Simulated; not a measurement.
# RbAs2: a trial structure relaxed

Aim: relax a trial structure of RbAs2 and see where it ends.

Computed with an electronic-structure code (DFT PBE+D3(BJ), scalar-relativistic, plane waves, PAW, unless a step's input says otherwise).

## Step 1: The starting structure

The structure is trigonal, space group R-3m (No. 166). The conventional cell has a = 4.952 Å, b = 4.952 Å, c = 18.874 Å, α = 90.00°, β = 90.00°, γ = 120.00°. Around Rb (site symmetry -3m) lie 6 As at 3.51 Å. As (site symmetry 3m) has 3 Rb at 3.51 Å and 3 As at 3.61 Å as nearest neighbours.

Structure file:

```
CELL_PARAMETERS angstrom
2.47593 1.42948 6.29143
-2.47593 1.42948 6.29143
0.00000 -2.85896 6.29143
ATOMIC_POSITIONS crystal
Rb 0.00000 0.00000 0.00000
As 0.77473 0.77473 0.77473
As 0.22527 0.22527 0.22527
```

Recipe of the guess: close-packed anion layers stacked AB|C, with sites between them filled layer by layer (R-3m, No. 166). The dimensions are guesses.

## Step 2: The guess as it stands, on a coarse mesh

Contents of input.yaml:

```yaml
crystal:
  lattice:
    - [2.47593431, 1.42948134, 6.29143335]
    - [-2.47593431, 1.42948134, 6.29143335]
    - [0.0, -2.85896269, 6.29143335]
  atoms:
    - { symbol: Rb, position: [0.0, 0.0, 0.0] }
    - { symbol: As, position: [0.77473223, 0.77473223, 0.77473223] }
    - { symbol: As, position: [0.22526777, 0.22526777, 0.22526777] }
basis:
  ecutwfc: 420
kpoints:
  mp_grid: { grid: [6, 6, 6] }
hamiltonian:
  xc: pbe
  dispersion: d3bj
scf:
  occupations: { method: gaussian, width: 0.1 }
  lower_state_search: "off"
output:
  forces: true
  stress: true
  eigenvalues: true
```

On the command line:

```
dft run input.yaml --threads 1 --pin off --max-ram 2048MiB --backend cpu --events-out ev --progress --plain --runs-dir out
```

Standard output:

```text
[... 33 lines left out ...]
SCF 1 converged in 8 iterations: F = -12977.498942 eV  dr2 = 7.34e-9
SCF converged after 8 iterations
Free energy (F): -12977.498942 eV
Harris-Foulkes:  -12977.498942 eV  (|F-HF|=3.35e-9)
Internal energy: -12977.479479 eV  (E = F + TS)
E sigma→0 (E₀):  -12977.489211 eV
Entropy (-TS):   -0.019463 eV (-6.488 meV/atom)
Fermi energy:    3.066443 eV
--- Per-component energies (eV) ---
  E_band       = -761.165496
  E_kinetic    = 389.455425
  E_local      = -5152.975945  (includes V_loc(G=0)·N_el)
  E_nonlocal   = -1169.240984
  E_hartree    = 2514.320844
  E_xc         = -282.970968
  E_vxc        = -287.007126  (∫ρ·V_xc dr)
  E_paw        = -6286.456901  (= ΣΔE_a)
  E_vpaw       = 429.960682  (= ΣTr[D̂ρ^β])
  E_aug_tail   = 0.000015  (compensation charges beyond the density's cutoff)
  E_ewald      = -2989.027569
  E_disp       = -0.583396  (pairwise vdW)
  E_smearing   = -0.019463  (= −TS)
  E_closure    = -0.000000  (closes the sum)
  Σ components = -12977.498942   (vs F -12977.498942, Δ=0.00e0)
--- Forces (eV/Å), atoms counted from 1 ---
  atom   1  Rb     0.00000000     0.00000000     0.00000000
  atom   2  As     0.00000000    -0.00000000     2.08655199
  atom   3  As     0.00000000     0.00000000    -2.08655199
  max |Σ_I F_I| component: 4.44e-16 eV/Å
--- Stress (GPa, compression-positive) ---
       -3.718930      -0.000000       0.000000
        0.000000      -3.718930       0.000000
        0.000000       0.000000      -6.907032
  P = ⅓ Tr σ = -4.7816 GPa (-47.816 kbar)
--- Band table (eV; the first three rows and the last of 32) ---
  k-point 0: bands = ["-32.6418", "-32.6409", "-32.6398", "-32.6398", "-32.6388", "-32.6388", "-32.6329", "-32.6329", "-32.6319", "-32.6319", "-23.7796", "-8.0021", "-7.8961", "-7.8961", "-7.1674", "-6.0207", "1.3107", "2.3059", "2.3059", "3.5251", "3.5251", "3.5459", "6.3512", "8.2452"]
  k-point 1: bands = ["-32.6418", "-32.6410", "-32.6399", "-32.6398", "-32.6388", "-32.6387", "-32.6329", "-32.6328", "-32.6320", "-32.6319", "-23.7784", "-7.9841", "-7.9783", "-7.9034", "-7.0184", "-6.1052", "1.4559", "2.1210", "2.2216", "3.0224", "3.5069", "3.5090", "7.0921", "7.7114"]
  k-point 2: bands = ["-32.6416", "-32.6411", "-32.6400", "-32.6397", "-32.6388", "-32.6386", "-32.6330", "-32.6328", "-32.6321", "-32.6318", "-23.7762", "-8.1051", "-7.9191", "-7.9180", "-6.8080", "-6.2385", "1.5382", "1.8123", "2.0530", "2.6064", "3.2998", "3.5099", "7.7224", "8.3800"]
  k-point 31: bands = ["-32.6418", "-32.6409", "-32.6398", "-32.6398", "-32.6388", "-32.6388", "-32.6329", "-32.6329", "-32.6319", "-32.6319", "-23.7795", "-8.1623", "-7.8969", "-7.8969", "-6.7347", "-6.3012", "2.1443", "2.2700", "2.5910", "2.5910", "3.1262", "3.1262", "7.3825", "8.1376"]
```

Run time: 5.3 s. Hardware: 1 thread of Arm Neoverse V2, shared host; peak memory 0.45 GiB.

The probe gives pressure -4.8 GPa, largest force 2.09 eV/Å, gap on this mesh none (metal). A cheap, loose relaxation comes first.

## Step 3: Coarse relaxation

input.yaml: that of step 2 with these lines changed.

```diff
@@ -23 +23,6 @@
   eigenvalues: true
+relax:
+  adjacent_minimum: "off"
+  f_tol: 0.04
+  max_steps: 70
+  cell: { stress_tol: 0.4 }
```

On the command line:

```
dft run input.yaml --threads 1 --pin off --max-ram 2048MiB --backend cpu --events-out ev --progress --plain --runs-dir out
```

Standard output:

```text
Warning: RAYON_NUM_THREADS=1 ignored (pool sized by the plan → 1); use --threads N
Engine: dft, aarch64-unknown-linux-gnu
Pseudopotentials: kind: paw
Pseudopotential: Rb, paw, valence charge 9, recommended cutoff 420 eV (normal), Rb.paw
Pseudopotential: As, paw, valence charge 15, recommended cutoff 420 eV (normal), As.paw
Functional definition: PBE
  parameter kappa = 0.804
  parameter beta = 0.06672455060314922
  exchange = pbe_x(kappa = kappa, mu = beta*pi^2/3)
  correlation = pbe_c(beta = beta)
Crystal: 3 atoms, lattice volume = 133.604 Å³
Basis set: ecut = 420 eV, 2625 PW (Γ), exchange–correlation on 96×96×96 points (8 copies of the dense FFT grid, shifted against one another)
Bands: 24, of which v1, the nominal top of the filled ones, is band 20 counted from 1 (19 counted from 0)
Symmetry: 12 space group operations
Space group: R-3m (ITA 166), of the structure as read, at distance tolerance 5.1e-5 Å
k-points: 32 of 216
Non-local potential: Rb, projectors of the file, l = 0: 3, l = 1: 2, l = 2: 2
Non-local potential: As, projectors of the file, l = 0: 2, l = 1: 2, l = 2: 3, l = 3: 1
PAW form: soft (Blöchl's): semilocal exchange-correlation on the pseudo side does not see the compensation charge
PAW one-centre angular grid: Rb, 110 points (default); XC on 64 Gauss nodes
PAW one-centre angular grid: As, 590 points (default); XC on 64 Gauss nodes
Initial density: superposition of atomic densities (neutral atoms: chi_scale 0, normalization atom), corrected by the library's trained network
Initial wavefunctions: pseudopotential atomic-orbital guess
Functional: x = pbe(κ = 0.804, μ = 0.2195149727645171), c = pbe(β = 0.06672455060314922)
SCF iter   1: F=—  HF=-12977.500494 eV  |F-HF|=—  |Δ(HF+E_count)|=         —  Δρ=2.23e-3  dr2=1.14e-2  ethr=1.77e-3  ⟨swp⟩=7.5  Hψ=3490  notcnv=0
preconditioner: auto → LDOS  [metal: Δε(μ)=0.068 eV  Ē_g=8.952 eV  σ=0.100 eV  W_gap=0.35  n_scr=28 (ndim 8)  ℏωp=13.2 eV  f_vac=0.109  D(μ)=3.80/eV (n_scr^D=28)  β→1.0]
SCF iter   2: F=—  HF=-12977.499376 eV  |F-HF|=—  |Δ(HF+E_count)|=   1.12e-3  Δρ=1.38e-3  dr2=3.02e-3  ethr=2.93e-5  ⟨swp⟩=3.0  Hψ=1817  notcnv=0
SCF iter   3: F=—  HF=-12977.499059 eV  |F-HF|=—  |Δ(HF+E_count)|=   3.18e-4  Δρ=3.29e-4  dr2=7.54e-4  ethr=7.75e-6  ⟨swp⟩=3.0  Hψ=1372  notcnv=0
SCF iter   4: F=—  HF=-12977.498969 eV  |F-HF|=—  |Δ(HF+E_count)|=   8.98e-5  Δρ=1.82e-4  dr2=6.69e-5  ethr=1.93e-6  ⟨swp⟩=2.0  Hψ=889  notcnv=0
SCF iter   5: F=—  HF=-12977.498939 eV  |F-HF|=—  |Δ(HF+E_count)|=   2.95e-5  Δρ=4.93e-5  dr2=3.84e-6  ethr=1.72e-7  ⟨swp⟩=2.0  Hψ=1398  notcnv=0
SCF iter   6: F=—  HF=-12977.498943 eV  |F-HF|=—  |Δ(HF+E_count)|=   4.13e-6  Δρ=2.63e-5  dr2=2.61e-6  ethr=9.84e-9  ⟨swp⟩=2.0  Hψ=1402  notcnv=0
SCF iter   7: F=—  HF=-12977.498942 eV  |F-HF|=—  |Δ(HF+E_count)|=   1.29e-6  Δρ=1.03e-5  dr2=4.26e-7  ethr=6.70e-9  ⟨swp⟩=2.0  Hψ=1398  notcnv=0
SCF iter   8: F=-12977.498942 eV  HF=-12977.498942 eV  |F-HF|=3.34e-9  |Δ(HF+E_count)|=   1.28e-8  Δρ=1.64e-6  dr2=7.34e-9  ethr=2.56e-10  ⟨swp⟩=7.0  Hψ=3488  notcnv=0
SCF 1 converged in 8 iterations: F = -12977.498942 eV  dr2 = 7.34e-9
relax step   1: F+E_penalty+E_count = -12977.49894219 eV  Δ(F+E_penalty+E_count) = +0.000e0 eV  max|allowed force component| = 2.087e0 eV/Å  Δτ_max = 0.0000 Å  P = -4.782 GPa  Ω = 133.604 Å³  (8 SCF iters, dr2 threshold 1.00e-7 eV, accepted)
Crystal: 3 atoms, lattice volume = 126.944 Å³
Basis set: ecut = 420 eV, 2457 PW (Γ), exchange–correlation on 96×96×96 points (8 copies of the dense FFT grid, shifted against one another)
Initial density: handed on by an earlier stage of this run
Initial wavefunctions: those handed on with the density
iter 1 solved again at ethr=2.06e-4 eV; its pass at ethr=3.10e-3 eV (dr2=8.04e-2 eV) is discarded
SCF iter   1: F=—  HF=-12978.602310 eV  |F-HF|=—  |Δ(HF+E_count)|=         —  Δρ=8.00e-3  dr2=8.07e-2  ethr=2.06e-4  ⟨swp⟩=1.0  Hψ=4318  notcnv=0
preconditioner: auto → LDOS  [metal: Δε(μ)=0.056 eV  Ē_g=9.213 eV  σ=0.100 eV  W_gap=0.31  n_scr=22 (ndim 8)  ℏωp=13.6 eV  f_vac=0.107  D(μ)=3.28/eV (n_scr^D=22)  β→1.0]
SCF iter   2: F=—  HF=-12978.585761 eV  |F-HF|=—  |Δ(HF+E_count)|=   1.65e-2  Δρ=3.38e-3  dr2=2.15e-2  ethr=2.06e-4  ⟨swp⟩=2.1  Hψ=1412  notcnv=0
SCF iter   3: F=—  HF=-12978.580457 eV  |F-HF|=—  |Δ(HF+E_count)|=   5.30e-3  Δρ=5.94e-4  dr2=5.29e-4  ethr=5.52e-5  ⟨swp⟩=3.0  Hψ=1418  notcnv=0
SCF iter   4: F=—  HF=-12978.580641 eV  |F-HF|=—  |Δ(HF+E_count)|=   1.84e-4  Δρ=1.64e-4  dr2=7.33e-5  ethr=1.36e-6  ⟨swp⟩=3.0  Hψ=1394  notcnv=0
SCF iter   5: F=—  HF=-12978.580643 eV  |F-HF|=—  |Δ(HF+E_count)|=   1.56e-6  Δρ=5.46e-5  dr2=9.65e-6  ethr=1.88e-7  ⟨swp⟩=2.0  Hψ=1399  notcnv=0
SCF iter   6: F=—  HF=-12978.580640 eV  |F-HF|=—  |Δ(HF+E_count)|=   2.48e-6  Δρ=2.85e-5  dr2=1.52e-6  ethr=2.47e-8  ⟨swp⟩=2.0  Hψ=1401  notcnv=0
SCF iter   7: F=-12978.580641 eV  HF=-12978.580641 eV  |F-HF|=4.54e-8  |Δ(HF+E_count)|=   7.65e-7  Δρ=7.86e-6  dr2=2.04e-7  ethr=7.69e-10  ⟨swp⟩=7.0  Hψ=3266  notcnv=0
SCF 2 converged in 7 iterations: F = -12978.580641 eV  dr2 = 2.04e-7
relax step   2: F+E_penalty+E_count = -12978.58064076 eV  Δ(F+E_penalty+E_count) = -1.082e0 eV  max|allowed force component| = 2.365e0 eV/Å  Δτ_max = 0.1950 Å  P = -5.351 GPa  Ω = 126.944 Å³  energy of the carried Pulay correction = +2.969e-4 eV  (7 SCF iters, dr2 threshold 3.00e-7 eV, accepted)
Crystal: 3 atoms, lattice volume = 121.434 Å³
Basis set: ecut = 420 eV, 2349 PW (Γ), exchange–correlation on 96×96×96 points (8 copies of the dense FFT grid, shifted against one another)
iter 1 solved again at ethr=2.67e-4 eV; its pass at ethr=3.10e-3 eV (dr2=1.04e-1 eV) is discarded
SCF iter   1: F=—  HF=-12979.696301 eV  |F-HF|=—  |Δ(HF+E_count)|=         —  Δρ=9.42e-3  dr2=1.04e-1  ethr=2.67e-4  ⟨swp⟩=1.0  Hψ=4269  notcnv=0
preconditioner: auto → LDOS  [metal: Δε(μ)=0.016 eV  Ē_g=9.506 eV  σ=0.100 eV  W_gap=0.09  n_scr=22 (ndim 8)  ℏωp=13.9 eV  f_vac=0.130  D(μ)=2.00/eV (n_scr^D=14)  β→1.0]
SCF iter   2: F=—  HF=-12979.671753 eV  |F-HF|=—  |Δ(HF+E_count)|=   2.45e-2  Δρ=3.86e-3  dr2=2.36e-2  ethr=2.67e-4  ⟨swp⟩=2.3  Hψ=1421  notcnv=0
SCF iter   3: F=—  HF=-12979.665215 eV  |F-HF|=—  |Δ(HF+E_count)|=   6.54e-3  Δρ=5.44e-4  dr2=4.33e-4  ethr=6.04e-5  ⟨swp⟩=3.0  Hψ=1586  notcnv=0
SCF iter   4: F=—  HF=-12979.665476 eV  |F-HF|=—  |Δ(HF+E_count)|=   2.61e-4  Δρ=1.59e-4  dr2=4.68e-5  ethr=1.11e-6  ⟨swp⟩=2.0  Hψ=1415  notcnv=0
SCF iter   5: F=—  HF=-12979.665436 eV  |F-HF|=—  |Δ(HF+E_count)|=   4.00e-5  Δρ=6.26e-5  dr2=9.76e-6  ethr=1.20e-7  ⟨swp⟩=2.0  Hψ=1399  notcnv=0
SCF iter   6: F=—  HF=-12979.665437 eV  |F-HF|=—  |Δ(HF+E_count)|=   9.66e-7  Δρ=1.93e-5  dr2=8.64e-7  ethr=2.50e-8  ⟨swp⟩=2.0  Hψ=1400  notcnv=0
SCF iter   7: F=-12979.665437 eV  HF=-12979.665437 eV  |F-HF|=1.63e-8  |Δ(HF+E_count)|=   9.74e-8  Δρ=3.39e-6  dr2=3.29e-8  ethr=7.69e-10  ⟨swp⟩=7.0  Hψ=3300  notcnv=0
SCF 3 converged in 7 iterations: F = -12979.665437 eV  dr2 = 3.29e-8
relax step   3: F+E_penalty+E_count = -12979.66543675 eV  Δ(F+E_penalty+E_count) = -1.085e0 eV  max|allowed force component| = 2.122e0 eV/Å  Δτ_max = 0.1957 Å  P = -5.489 GPa  Ω = 121.434 Å³  energy of the carried Pulay correction = +5.543e-4 eV  (7 SCF iters, dr2 threshold 3.00e-7 eV, accepted)
[... 11 lines left out ...]
relax step   4: F+E_penalty+E_count = -12980.43469816 eV  Δ(F+E_penalty+E_count) = -7.693e-1 eV  max|allowed force component| = 5.895e-1 eV/Å  Δτ_max = 0.1950 Å  P = -4.625 GPa  Ω = 115.042 Å³  energy of the carried Pulay correction = +8.673e-4 eV  (6 SCF iters, dr2 threshold 3.00e-7 eV, accepted)
[... 11 lines left out ...]
relax step   5: F+E_penalty+E_count = -12980.87696726 eV  Δ(F+E_penalty+E_count) = -4.423e-1 eV  max|allowed force component| = 2.513e-1 eV/Å  Δτ_max = 0.0869 Å  P = -2.625 GPa  Ω = 104.258 Å³  energy of the carried Pulay correction = +1.434e-3 eV  (6 SCF iters, dr2 threshold 3.00e-7 eV, accepted)
[... 11 lines left out ...]
relax step   6: F+E_penalty+E_count = -12981.08428252 eV  Δ(F+E_penalty+E_count) = -2.073e-1 eV  max|allowed force component| = 6.248e-1 eV/Å  Δτ_max = 0.0070 Å  P = -0.060 GPa  Ω = 94.268 Å³  energy of the carried Pulay correction = +2.006e-3 eV  (6 SCF iters, dr2 threshold 3.00e-7 eV, accepted)
[... 11 lines left out ...]
relax step   7: F+E_penalty+E_count = -12981.12336376 eV  Δ(F+E_penalty+E_count) = -3.908e-2 eV  max|allowed force component| = 1.104e-1 eV/Å  Δτ_max = 0.0681 Å  P = +0.882 GPa  Ω = 89.588 Å³  energy of the carried Pulay correction = +2.292e-3 eV  (6 SCF iters, dr2 threshold 3.00e-7 eV, accepted)
[... 10 lines left out ...]
relax step   8: F+E_penalty+E_count = -12981.13158871 eV  Δ(F+E_penalty+E_count) = -8.225e-3 eV  max|allowed force component| = 1.321e-2 eV/Å  Δτ_max = 0.0144 Å  P = +0.166 GPa  Ω = 91.850 Å³  energy of the carried Pulay correction = +2.153e-3 eV  (5 SCF iters, dr2 threshold 3.00e-7 eV, accepted)
[... 8 lines left out ...]
relax step   9: F+E_penalty+E_count = -12981.13272231 eV  Δ(F+E_penalty+E_count) = -1.134e-3 eV  max|allowed force component| = 1.247e-2 eV/Å  Δτ_max = 0.0033 Å  P = +0.075 GPa  Ω = 92.254 Å³  energy of the carried Pulay correction = +2.128e-3 eV  (4 SCF iters, dr2 threshold 3.00e-7 eV, accepted)
Basis set: ecut = 420 eV, 1767 PW (Γ), exchange–correlation on 90×90×90 points (8 copies of the dense FFT grid, shifted against one another)
Initial wavefunctions: pseudopotential atomic-orbital guess (no wavefunctions were taken with the density)
iter 1 solved again at ethr=3.27e-8 eV; its pass at ethr=3.10e-3 eV (dr2=1.28e-5 eV) is discarded
SCF iter   1: F=—  HF=-12981.131434 eV  |F-HF|=—  |Δ(HF+E_count)|=         —  Δρ=9.02e-5  dr2=1.52e-6  ethr=3.27e-8  ⟨swp⟩=4.2  Hψ=6010  notcnv=0
preconditioner: auto → LDOS  [insulator: Δε(μ)=0.619 eV  Ē_g=10.661 eV  σ=0.100 eV  W_gap=0.61  n_scr=22 (ndim 8)  ℏωp=15.9 eV  f_vac=0.089  D(μ)=1.70/eV (n_scr^D=8)  ε∞_Penn≈3.2  β→1.0]
SCF iter   2: F=—  HF=-12981.131461 eV  |F-HF|=—  |Δ(HF+E_count)|=   2.73e-5  Δρ=2.22e-5  dr2=3.80e-7  ethr=3.89e-9  ⟨swp⟩=2.0  Hψ=1400  notcnv=0
SCF iter   3: F=—  HF=-12981.131459 eV  |F-HF|=—  |Δ(HF+E_count)|=   1.78e-6  Δρ=6.71e-6  dr2=3.19e-8  ethr=9.75e-10  ⟨swp⟩=2.0  Hψ=1403  notcnv=0
SCF iter   4: F=—  HF=-12981.131459 eV  |F-HF|=—  |Δ(HF+E_count)|=   6.84e-8  Δρ=1.42e-6  dr2=1.38e-9  ethr=4.92e-12  ⟨swp⟩=3.5  Hψ=3663  notcnv=0
SCF iter   5: F=-12981.131459 eV  HF=-12981.131459 eV  |F-HF|=3.27e-11  |Δ(HF+E_count)|=  6.88e-10  Δρ=3.04e-7  dr2=1.00e-10  ethr=3.54e-12  ⟨swp⟩=4.0  Hψ=2763  notcnv=0
SCF 10 converged in 5 iterations: F = -12981.131459 eV  dr2 = 1.00e-10
relax step  10: F+E_penalty+E_count = -12981.13145934 eV  Δ(F+E_penalty+E_count) = +1.263e-3 eV  max|allowed force component| = 1.271e-2 eV/Å  Δτ_max = 0.0000 Å  P = +0.069 GPa  Ω = 92.254 Å³  stress off target by 2.35e-1 GPa  SCF on the basis re-selected at this cell (its energy is not comparable with the rows above)  (5 SCF iters)
basis re-selected at this cell: Δ(F+E_penalty+E_count) = +1.263e-3 eV, ΔP = -0.006 GPa vs the last step (what re-selecting the basis moved, of the pressure what is left beyond the Pulay correction that the steps carried, after the strain that the cell walked since its last selection, with what the two solves' SCF thresholds leave and, on support functions, any second-order correction that the steps lacked; it is no measure of the basis error at this ecutwfc). The dense FFT grid was sized anew with the basis: this SCF ran on 45×45×45 points, the steps before it on 48×48×48, so part of this shift can come from that change (see relax.cell in the input reference). This SCF's stress stands 2.35e-1 GPa from its target on what of the cell is left free (relax.cell.stress_tol is 4.00e-1 GPa) and its largest allowed force component is 1.27e-2 eV/Å (relax.f_tol is 4.00e-2 eV/Å): within both
SCF converged after 5 iterations
Free energy (F): -12981.131459 eV
Harris-Foulkes:  -12981.131459 eV  (|F-HF|=3.27e-11)
Internal energy: -12981.122968 eV  (E = F + TS)
E sigma→0 (E₀):  -12981.127214 eV
Entropy (-TS):   -0.008491 eV (-2.830 meV/atom)
Fermi energy:    7.791714 eV
--- Per-component energies (eV) ---
  E_band       = -621.035225
  E_kinetic    = 398.585514
  E_local      = -5155.650493  (includes V_loc(G=0)·N_el)
  E_nonlocal   = -1168.328444
  E_hartree    = 2585.604032
  E_xc         = -289.422919
  E_vxc        = -295.812237  (∫ρ·V_xc dr)
  E_paw        = -6287.190176  (= ΣΔE_a)
  E_vpaw       = 428.962806  (= ΣTr[D̂ρ^β])
  E_aug_tail   = 0.000016  (compensation charges beyond the density's cutoff)
  E_ewald      = -3063.837538
  E_disp       = -0.882962  (pairwise vdW)
  E_smearing   = -0.008491  (= −TS)
  E_closure    = 0.000000  (closes the sum)
  Σ components = -12981.131459   (vs F -12981.131459, Δ=0.00e0)
--- Forces (eV/Å), atoms counted from 1 ---
  atom   1  Rb     0.00000000    -0.00000000    -0.00000000
  atom   2  As     0.00000000     0.00000000    -0.01271082
  atom   3  As    -0.00000000    -0.00000000     0.01271082
  max |Σ_I F_I| component: 1.54e-33 eV/Å
--- Stress (GPa, compression-positive) ---
       -0.013338       0.000000       0.000000
        0.000000      -0.013338      -0.000000
        0.000000      -0.000000       0.235146
  P = ⅓ Tr σ = 0.0695 GPa (0.695 kbar)
--- Band table (eV; the first three rows and the last of 32) ---
  k-point 0: bands = ["-28.6263", "-28.6263", "-28.5963", "-28.5963", "-28.4847", "-28.4847", "-28.4671", "-28.4671", "-28.4470", "-28.4444", "-20.5565", "-6.0761", "-4.7696", "-4.5206", "-4.5206", "-0.0243", "4.7405", "4.7405", "5.7635", "5.8477", "8.6774", "8.6774", "10.5388", "12.2699"]
  k-point 1: bands = ["-28.6311", "-28.6268", "-28.5918", "-28.5891", "-28.4885", "-28.4862", "-28.4759", "-28.4676", "-28.4439", "-28.4391", "-20.5473", "-5.8512", "-4.7219", "-4.6192", "-4.5476", "-0.5789", "3.8938", "4.3576", "6.0091", "6.8043", "8.4186", "9.2762", "10.8717", "11.3273"]
  k-point 2: bands = ["-28.6376", "-28.6270", "-28.5826", "-28.5775", "-28.4960", "-28.4895", "-28.4885", "-28.4686", "-28.4381", "-28.4336", "-20.5287", "-5.2717", "-4.8159", "-4.6007", "-4.5744", "-1.8402", "3.6106", "3.7914", "5.6124", "6.9278", "8.7378", "10.1760", "11.1392", "11.7225"]
  k-point 31: bands = ["-28.6263", "-28.6263", "-28.5963", "-28.5963", "-28.4847", "-28.4847", "-28.4671", "-28.4671", "-28.4470", "-28.4444", "-20.5562", "-6.3392", "-4.5222", "-4.5222", "-4.2871", "-0.3154", "4.8035", "4.8035", "5.0550", "7.1933", "8.5212", "8.5212", "8.9152", "12.5946"]
--- Relaxed structure (9 steps of the walk, 9 accepted, 1 SCFs on fresh bases) ---
  F+E_penalty+E_count = -12981.13145934 eV   max|allowed force component| = 1.271e-2 eV/Å   (the final SCF, on the basis selected at the relaxed cell)
  cell:  # Å, volume = 92.2544 Å³
    - [2.0745043428139875, 1.197715639119371, 6.18824966011581]
    - [-2.0745043428139875, 1.197715639119371, 6.18824966011581]
    - [1.1566719468798117e-33, -2.3954312831567384, 6.188249659163947]
  atoms:
    - { symbol: Rb, position: [-1.179502526975407e-18, -1.1795025269754073e-18, -1.1795025276909785e-18] }
    - { symbol: As, position: [0.8073241804990087, 0.8073241804990087, 0.8073241804990088] }
    - { symbol: As, position: [0.19267581950099114, 0.19267581950099114, 0.1926758195009912] }
```

Run time: 53 s. Hardware: 1 thread of Arm Neoverse V2, shared host; peak memory 0.47 GiB.

Relaxation path:

```
step  E - E(step 1) (eV/cell)  largest force component (eV/Å)  pressure (GPa)  volume (Å³)
   1                   0.0000                          2.0866           -4.78       133.60
   2                  -1.0817                          2.3652           -5.35       126.94
   3                  -2.1665                          2.1222           -5.49       121.43
   4                  -2.9358                          0.5895           -4.62       115.04
   5                  -3.3780                          0.2513           -2.63       104.26
   6                  -3.5853                          0.6248           -0.06        94.27
   7                  -3.6244                          0.1104            0.88        89.59
   8                  -3.6326                          0.0132            0.17        91.85
   9                  -3.6338                          0.0125            0.08        92.25
  10                  -3.6325                          0.0127            0.07        92.25
```

Step 1 is the start. Step 10 repeats the geometry before it on a plane-wave basis chosen anew for that cell, so its energy need not be comparable with the rows above.

Lengths and angles in the start's conventional setting:

|  | before | after | change |
| --- | --- | --- | --- |
| a (Å) | 4.952 | 4.149 | -16.2 % |
| b (Å) | 4.952 | 4.149 | -16.2 % |
| c (Å) | 18.874 | 18.565 | -1.6 % |
| volume (Å³/atom) | 44.53 | 30.75 | -30.9 % |
| shortest distance (Å) | 3.512 | 2.583 | -26.5 % |
| space group (0.01 Å) | R-3m | R-3m | same |

The run keeps the 12 symmetry operations of the start, so it could not have lowered the symmetry.

[end of part 1 of 2]
